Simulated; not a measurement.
# ZnCdO: from a guess to a relaxed structure

Aim: relax a trial structure of ZnCdO and see where it ends.

Computed with an electronic-structure code (DFT PBE, scalar-relativistic, plane waves, PAW, unless a step's input says otherwise).

### 1 Starting point

The structure is hexagonal, space group P6/mmm (No. 191). The conventional cell has a = 5.114 Å, b = 5.114 Å, c = 4.474 Å, α = 90.00°, β = 90.00°, γ = 120.00°. Zn (site symmetry -6m2) has 2 Cd at 2.24 Å as nearest neighbours. Cd (site symmetry -6m2) has 2 Zn at 2.24 Å as nearest neighbours. O (site symmetry 6mm) has 1 O at 1.64 Å as nearest neighbours.

As a file:

```
Zn Cd O
1.0
     5.11357    0.00000    0.00000
    -2.55679    4.42848    0.00000
     0.00000    0.00000    4.47443
Zn Cd O
2 2 2
Direct
  0.33333 0.66667 0.00000
  0.66667 0.33333 0.00000
  0.33333 0.66667 0.50000
  0.66667 0.33333 0.50000
  0.00000 0.00000 0.18281
  0.00000 0.00000 0.81719
```

The cell is invented: random cell by space group and Wyckoff sites (P6/mmm, No. 191). Its size is a rough estimate.

### 2 A first look at the guess

The input, input.yaml:

```yaml
crystal:
  lattice:
    - [5.11357066, 0.0, 0.0]
    - [-2.55678533, 4.4284821, 0.0]
    - [0.0, 0.0, 4.47443418]
  atoms:
    - { symbol: Zn, position: [0.33333333, 0.66666667, 0.0] }
    - { symbol: Zn, position: [0.66666667, 0.33333333, 0.0] }
    - { symbol: Cd, position: [0.33333333, 0.66666667, 0.5] }
    - { symbol: Cd, position: [0.66666667, 0.33333333, 0.5] }
    - { symbol: O, position: [0.0, 0.0, 0.18280819] }
    - { symbol: O, position: [0.0, 0.0, 0.81719181] }
basis:
  ecutwfc: 420
kpoints:
  mp_grid: { grid: [6, 6, 4] }
hamiltonian:
  xc: pbe
scf:
  occupations: { method: gaussian, width: 0.1 }
  lower_state_search: "off"
output:
  forces: true
  stress: true
  eigenvalues: true
```

On the command line:

```sh
$ dft run input.yaml --threads 1 --pin off --max-ram 2560MiB --backend cpu --events-out ev --progress --plain --runs-dir out
```

Output (excerpt; [...] marks lines left out):

```text
[...]
SCF converged after 8 iterations
Free energy (F): -24272.877645 eV
[...]
E sigma→0 (E₀):  -24272.871763 eV
Entropy (-TS):   -0.011765 eV (-1.961 meV/atom)
Fermi energy:    9.423343 eV
[...]
--- Forces (eV/Å), atoms counted from 1 ---
  atom   1  Zn    -0.00000000    -0.00000000     0.00000000
  atom   2  Zn    -0.00000000     0.00000000     0.00000000
  atom   3  Cd     0.00000000    -0.00000000     0.00000000
  atom   4  Cd     0.00000000     0.00000000     0.00000000
  atom   5  O     -0.00000000     0.00000000    -3.11828553
  atom   6  O      0.00000000     0.00000000     3.11828553
[...]
--- Stress (GPa, compression-positive) ---
       -3.274706       0.000000       0.000000
        0.000000      -3.274706       0.000000
        0.000000       0.000000      41.138543
  P = ⅓ Tr σ = 11.5297 GPa (115.297 kbar)
--- Band table (eV; the first three rows and the last of 21) ---
[...]
```

It took 6 s on 1 thread of Intel Xeon at 2.70GHz, shared host; peak memory 0.42 GiB.

The probe gives pressure 11.5 GPa, largest force 3.12 eV/Å, gap on this mesh none (metal). A guess like this is first relaxed loosely on the coarse mesh.

### 3 Spin check on a coarse mesh

Edit input.yaml of step 2 so:

```diff
@@ -10,4 +10,4 @@
     - { symbol: Cd, position: [0.66666667, 0.33333333, 0.5] }
-    - { symbol: O, position: [0.0, 0.0, 0.18280819] }
-    - { symbol: O, position: [0.0, 0.0, 0.81719181] }
+    - { symbol: O, position: [0.0, 0.0, 0.18280819], spin: 1.0 }
+    - { symbol: O, position: [0.0, 0.0, 0.81719181], spin: 1.0 }
 basis:
@@ -25 +25,4 @@
   eigenvalues: true
+  populations: true
+magnetization:
+  spin_polarized: true
```

On the command line:

```sh
$ dft run input.yaml --threads 1 --pin off --max-ram 2560MiB --backend cpu --events-out ev --progress --plain --runs-dir out
```

Output (excerpt; [...] marks lines left out):

```text
[...]
SCF converged after 21 iterations
Magnetization: 0.0000 μB (38.0000 up, 38.0000 down)
Absolute magnetization: 0.0000 μB (∫|ρ↑−ρ↓|, with the PAW one-centre terms)
Spin contamination: 0.0000 ħ² per cell (⟨S²⟩ above its minimum at these occupations)
[...]
        0.000000       0.000000      41.138552
  P = ⅓ Tr σ = 11.5297 GPa (115.297 kbar)
--- Band table (eV; the first three rows and the last of 42) ---
[...]
--- Löwdin populations: 6 sites ---
  site symbol       q [e]    m [muB]
     0     Zn     11.4925     0.0000
     1     Zn     11.4925     0.0000
     2     Cd     19.4093     0.0000
     3     Cd     19.4093     0.0000
     4      O      6.5738    -0.0000
     5      O      6.5738    -0.0000
  spilling = 0.013800 (of n_electrons = 76.000000)
```

Run time: 24 s. Hardware: 1 thread of Intel Xeon at 2.70GHz, shared host; peak memory 0.48 GiB.

Site by site:

| atom | Löwdin electrons |
| --- | --- |
| Zn1 | 11.49 |
| Zn2 | 11.49 |
| Cd3 | 19.41 |
| Cd4 | 19.41 |
| O5 | 6.57 |
| O6 | 6.57 |

The Löwdin counts miss 1.05 of the 76 electrons, which the atomic orbitals do not span, so they are no charges.

The same cell is solved with trial moments on O. The largest site moment that stays is 0.00 μB and the cell's total 0.00 μB. The workflow keeps spin only above 0.25 μB on a site, so the next run goes without spin.

(Continued in part 2 of 4.)
